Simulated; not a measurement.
A first try at a single point in a Gaussian basis of C3H9AlS, SMILES CC[S][AlH][CH3], using the program's Python interface.

`energy_c3h9als.py`:
```python
from pathlib import Path
import warnings

import dft as az

BASIS = 'def2-SVPD'
XC = 'pbe0'


def main() -> None:
    warnings.simplefilter('ignore', az.DeckWarning)

    geometry = (
        az.Crystal.molecule()
        .atom('C', [0.4428, 1.8028, 0.1748])
        .atom('C', [0.9872, 0.929, 1.2238])
        .atom('S', [1.7558, -0.5199, 0.4446])
        .atom('Al', [-0.027, -1.7563, 0.1779])
        .atom('C', [-1.1757, -1.578, -1.4984])
        .atom('H', [1.1808, 2.1812, -0.5551])
        .atom('H', [-0.0053, 2.7528, 0.6523])
        .atom('H', [-0.377, 1.345, -0.3963])
        .atom('H', [1.7706, 1.5117, 1.8274])
        .atom('H', [0.2105, 0.6214, 1.972])
        .atom('H', [-0.5891, -2.7644, 1.3537])
        .atom('H', [-2.1786, -1.2137, -1.2033])
        .atom('H', [-1.2902, -2.5233, -2.0141])
        .atom('H', [-0.7178, -0.8177, -2.1305])
    )

    calc = (
        geometry.calculation()
        .basis(gaussian=BASIS)
        .functional(XC)
        .orbitals()
    )
    result = calc.run(runs_dir='c3h9als_runs')
    r = result.report()

    print('reference energy %16.6f eV' % r['reference_energy_ev'])
    print('total energy     %16.6f eV' % r['free_energy_ev'])
    print('occupied orbitals outside the frozen core (up, down):', r['n_occupied'], ' frozen:', r['n_frozen'], ' virtual:', r['n_virtual'])

    lines = Path(r['orbitals_path']).read_text().splitlines()
    field_of = lambda key: [line.split('=')[1].strip() for line in lines if line.startswith(key)]
    orbitals = [(27.211386 * float(e), s, float(n)) for e, s, n in zip(field_of('Ene='), field_of('Spin='), field_of('Occup='))]
    homo = max(e for e, _, n in orbitals if n > 0.5)
    lumo = min(e for e, _, n in orbitals if n < 0.5)
    print(f'HOMO {homo:.3f} eV, LUMO {lumo:.3f} eV, gap {lumo - homo:.3f} eV')


if __name__ == '__main__':
    main()
```

```console
$ python energy_c3h9als.py
Traceback (most recent call last):
  File "energy_c3h9als.py", line 53, in <module>
    main()
    ~~~~^^
  File "energy_c3h9als.py", line 38, in main
    r = result.report()
TypeError: 'dict' object is not callable
```

What is wrong, and how is it mended?

The fault: report is a dict, not a method. The change:

```diff
--- before
+++ after
@@ -37,3 +37,3 @@
     result = calc.run(runs_dir='c3h9als_runs')
-    r = result.report()
+    r = result.report
```

The mended script runs so:

```console
$ python energy_c3h9als.py
reference energy    -20672.403543 eV
total energy        -20672.403543 eV
occupied orbitals outside the frozen core (up, down): [28, 28]  frozen: 0  virtual: [155, 155]
HOMO -6.658 eV, LUMO -1.593 eV, gap 5.065 eV
```

Reading the output:
- Total energies depend on the basis set; only differences at equal settings carry meaning.
- The geometry is a force-field or estimated start, not a minimum of this method, and the basis set is short of its limit.
- Levels such as HOMO and LUMO are orbital energies: with these approximate functionals they aren't the ionisation energy and electron affinity, and their gap isn't the fundamental gap.
- The whole script took 8.1 s on 1 thread of Arm Neoverse V2, on a shared host, peak memory 0.53 GiB.

(Lines on the test bed's own set-up are left out of the output.)
